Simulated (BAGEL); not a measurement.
# GeNH4Cl (SMILES [NH2][GeH2][Cl]), step by step

Wanted: a single-point energy (HF/def2-SV(P)), then the energy (NEVPT2(2,2)/def2-SV(P)) of GeNH4Cl. 

Program for the calculation: BAGEL 1.2.2.

1 further run of the same task is left out (set aside as unsound or not needed).

**1. The molecule**

GeNH4Cl has 7 atoms, charge 0, and is taken as a singlet. As SMILES, `[NH2][GeH2][Cl]`. One bond was lengthened or shortened from a relaxed shape.

Bond lengths: N1–Ge2 1.818 Å, Ge2–Cl3 2.502 Å, N1–H4 1.010 Å, N1–H5 1.010 Å, Ge2–H6 1.530 Å, Ge2–H7 1.530 Å. Angles: N1–Ge2–Cl3 112.8°, N1–Ge2–H6 108.7°, N1–Ge2–H7 108.7°, Cl3–Ge2–H6 105.8°, Cl3–Ge2–H7 105.8°, Ge2–N1–H4 115.0°, Ge2–N1–H5 115.0°, H6–Ge2–H7 115.1°, H4–N1–H5 109.1°.

**2. A single-point energy at HF/def2-SV(P) (density fitting with svp-jkfit) (run 1)**

File input.json:

```json
{ "bagel" : [

{
  "title" : "molecule",
  "basis" : "def2-sv_p_.json",
  "df_basis" : "svp-jkfit",
  "angstrom" : false,
  "geometry" : [
    { "atom" : "N", "xyz" : [    -1.44581245,     1.55746881,    -1.55881996 ] },
    { "atom" : "Ge", "xyz" : [     1.14840357,     0.58955109,     0.47433638 ] },
    { "atom" : "Cl", "xyz" : [     0.74549696,    -3.88263130,     1.95492168 ] },
    { "atom" : "H", "xyz" : [    -3.16168377,     1.57882271,    -0.72148232 ] },
    { "atom" : "H", "xyz" : [    -1.57053437,     0.61109397,    -3.21233032 ] },
    { "atom" : "H", "xyz" : [     1.10947522,     2.21773912,     2.86295020 ] },
    { "atom" : "H", "xyz" : [     3.60561445,     0.69915520,    -1.04462548 ] }
  ]
},

{ "title" : "hf" },

{ "title" : "print", "file" : "orbitals.molden", "orbitals" : true }

]}
```

The basis set def2-SV(P) is read from a file made from the Basis Set Exchange's data (not shown).

Launch:

```
$ BAGEL_NUM_THREADS=1 BAGEL input.json > input.out
```

Standard output:

```text
* using 1 threads per process

  ===============================================================
  ===============================================================

  *** Geometry ***

  { "atom" : "N", "xyz" : [     -1.445812,      1.557469,     -1.558820 ] },
  { "atom" : "Ge", "xyz" : [      1.148404,      0.589551,      0.474336 ] },
  { "atom" : "Cl", "xyz" : [      0.745497,     -3.882631,      1.954922 ] },
  { "atom" : "H", "xyz" : [     -3.161684,      1.578823,     -0.721482 ] },
  { "atom" : "H", "xyz" : [     -1.570534,      0.611094,     -3.212330 ] },
  { "atom" : "H", "xyz" : [      1.109475,      2.217739,      2.862950 ] },
  { "atom" : "H", "xyz" : [      3.605614,      0.699155,     -1.044625 ] },

  Number of auxiliary basis functions:      543

  Since a DF basis is specified, we compute 2- and 3-index integrals:
    o Being stored without compression. Storage requirement is 0.023 GB

  Number of basis functions:       72
  Number of electrons      :       60

    * METHOD: MOLECULE                             0.27

  *** RHF ***

  === Nuclear Repulsion ===
   255.2121217132

      * DIIS with orbital gradients will be used.

  === RHF iteration (def2-sv_p_.json) ===
      0      -2591.06404941          0.01715200           0.08
      1      -2591.16750351          0.01047697           0.08
      2      -2591.21161474          0.00122958           0.08
      3      -2591.21263222          0.00035661           0.08
      4      -2591.21272469          0.00007645           0.08
      5      -2591.21273315          0.00002605           0.08
      6      -2591.21273419          0.00000901           0.08
      7      -2591.21273427          0.00000268           0.08
      8      -2591.21273428          0.00000068           0.08
      9      -2591.21273428          0.00000027           0.08
     10      -2591.21273428          0.00000011           0.08
     11      -2591.21273428          0.00000004           0.08
     12      -2591.21273428          0.00000001           0.08
     13      -2591.21273428          0.00000001           0.08
    * SCF iteration converged.

    * Permanent dipole moment:
           (    0.234979,    -1.138936,     0.592815) a.u.

    * METHOD: HF                                   1.30

    * METHOD: PRINT                                0.01

  ===============================================================
```

It took 1.7 s on 1 thread of Arm Neoverse V1, shared host; peak memory 0.14 GiB.

**3. A single-point energy at NEVPT2(2,2)/def2-SV(P) (density fitting with svp-jkfit) (run 2)**

input.json: that of step 2 with these lines changed.

```diff
@@ -6,3 +6,2 @@
   "df_basis" : "svp-jkfit",
-  "angstrom" : false,
   "geometry" : [
@@ -20,2 +19,6 @@
 
+{ "title" : "casscf", "nstate" : 1, "nact" : 2, "nclosed" : 29, "active" : [22, 31], "maxiter" : 200, "natocc" : true },
+
+{ "title" : "nevpt2", "nstate" : 1, "nact" : 2, "nclosed" : 29, "active" : [22, 31], "maxiter" : 200, "natocc" : true, "ncore" : 15 },
+
 { "title" : "print", "file" : "orbitals.molden", "orbitals" : true }
```

The basis set def2-SV(P) is read from a file made from the Basis Set Exchange's data (not shown).

Launch:

```
$ BAGEL_NUM_THREADS=1 BAGEL input.json > input.out
```

Standard output:

```text
* using 1 threads per process

  ===============================================================
  ===============================================================

  *** Geometry ***

  { "atom" : "N", "xyz" : [     -1.445812,      1.557469,     -1.558820 ] },
  { "atom" : "Ge", "xyz" : [      1.148404,      0.589551,      0.474336 ] },
  { "atom" : "Cl", "xyz" : [      0.745497,     -3.882631,      1.954922 ] },
  { "atom" : "H", "xyz" : [     -3.161684,      1.578823,     -0.721482 ] },
  { "atom" : "H", "xyz" : [     -1.570534,      0.611094,     -3.212330 ] },
  { "atom" : "H", "xyz" : [      1.109475,      2.217739,      2.862950 ] },
  { "atom" : "H", "xyz" : [      3.605614,      0.699155,     -1.044625 ] },

  Number of auxiliary basis functions:      543

  Since a DF basis is specified, we compute 2- and 3-index integrals:
    o Being stored without compression. Storage requirement is 0.023 GB

  Number of basis functions:       72
  Number of electrons      :       60

    * METHOD: MOLECULE                             0.27

  *** RHF ***

  === Nuclear Repulsion ===
   255.2121217132

      * DIIS with orbital gradients will be used.

  === RHF iteration (def2-sv_p_.json) ===
      0      -2591.06404941          0.01715200           0.08
      1      -2591.16750351          0.01047697           0.08
      2      -2591.21161474          0.00122958           0.08
      3      -2591.21263222          0.00035661           0.08
      4      -2591.21272469          0.00007645           0.08
      5      -2591.21273315          0.00002605           0.08
      6      -2591.21273419          0.00000901           0.08
      7      -2591.21273427          0.00000268           0.08
      8      -2591.21273428          0.00000068           0.08
      9      -2591.21273428          0.00000027           0.08
     10      -2591.21273428          0.00000011           0.08
     11      -2591.21273428          0.00000004           0.08
     12      -2591.21273428          0.00000001           0.08
     13      -2591.21273428          0.00000001           0.07
    * SCF iteration converged.

    * Permanent dipole moment:
           (    0.234979,    -1.138936,     0.592815) a.u.

    * METHOD: HF                                   1.29

  ---------------------------
      CASSCF calculation
  ---------------------------

    ==== Active orbitals : =====
         Orbital 22
         Orbital 31
    ============================

    * nstate   :      1
    * nclosed  :     29
    * nact     :      2
    * nvirt    :     41
  === CASSCF iteration (def2-sv_p_.json) ===

    * Using the second-order algorithm

      0  0     -2591.21313918     8.74e-05      0.02

      1  0     -2591.21402162     1.82e-04      0.39

      2  0     -2591.22222955     5.49e-04      0.34

      3  0     -2591.22438730     4.12e-04      0.43

      4  0     -2591.22517251     3.74e-04      0.39

      5  0     -2591.22554290     2.94e-04      0.40

      6  0     -2591.22565532     1.69e-04      0.39

      7  0     -2591.22566746     7.07e-05      0.41

      8  0     -2591.22566861     2.65e-05      0.46

      9  0     -2591.22566876     9.62e-06      0.47

     10  0     -2591.22566878     3.46e-06      0.46

     11  0     -2591.22566878     1.24e-06      0.48

     12  0     -2591.22566878     4.45e-07      0.46

     13  0     -2591.22566878     1.60e-07      0.44

     14  0     -2591.22566878     5.72e-08      0.40

     15  0     -2591.22566878     2.05e-08      0.40

     16  0     -2591.22566878     7.34e-09      0.36

    * Second-order optimization converged. *

     guess   0:   closed 1.                   open ..

  === FCI iteration ===

      0  0     -2591.21202781     5.49e-02      0.00
      1  0     -2591.22529988     6.81e-03      0.00
      2  0 *   -2591.22566878     6.60e-16      0.00

     * ci vector, state   0, <S^2> = 0.0000
       2.     0.9922949739
       .2    -0.1238978807

    * METHOD: CASSCF                               6.88

    * freezing 15 orbitals

  === DF-NEVPT2 calculation ===

    * 3-index integral transformation done
    * assembly done

      NEVPT2 correlation energy:   -0.4938219165      0.11

          (+0)     -0.4053079698
          (+0)'    -0.0231176117
          (+1)     -0.0194640004
          (+1)'    -0.0000000000
          (+2)     -0.0011399136
          (-1)     -0.0394820099
          (-1)'     0.0000000000
          (-2)     -0.0053104111

      NEVPT2 total energy:       -2591.7194906972

    * METHOD: NEVPT2                               0.24

    * METHOD: PRINT                                0.01

  ===============================================================
```

Wall time 9 s (1 thread of Arm Neoverse V1, shared host); peak memory 0.14 GiB.

**4. Outcome**

```
                                   quantity           value
         run 1, HF/def2-SV(P): total energy  -2591.21273 Eh
        run 1, HF/def2-SV(P): dipole moment          3.32 D
          run 1, HF/def2-SV(P): HOMO energy       -11.15 eV
          run 1, HF/def2-SV(P): LUMO energy         2.61 eV
        run 1, HF/def2-SV(P): HOMO–LUMO gap        13.76 eV
run 2, NEVPT2(2,2)/def2-SV(P): total energy  -2591.71949 Eh
```
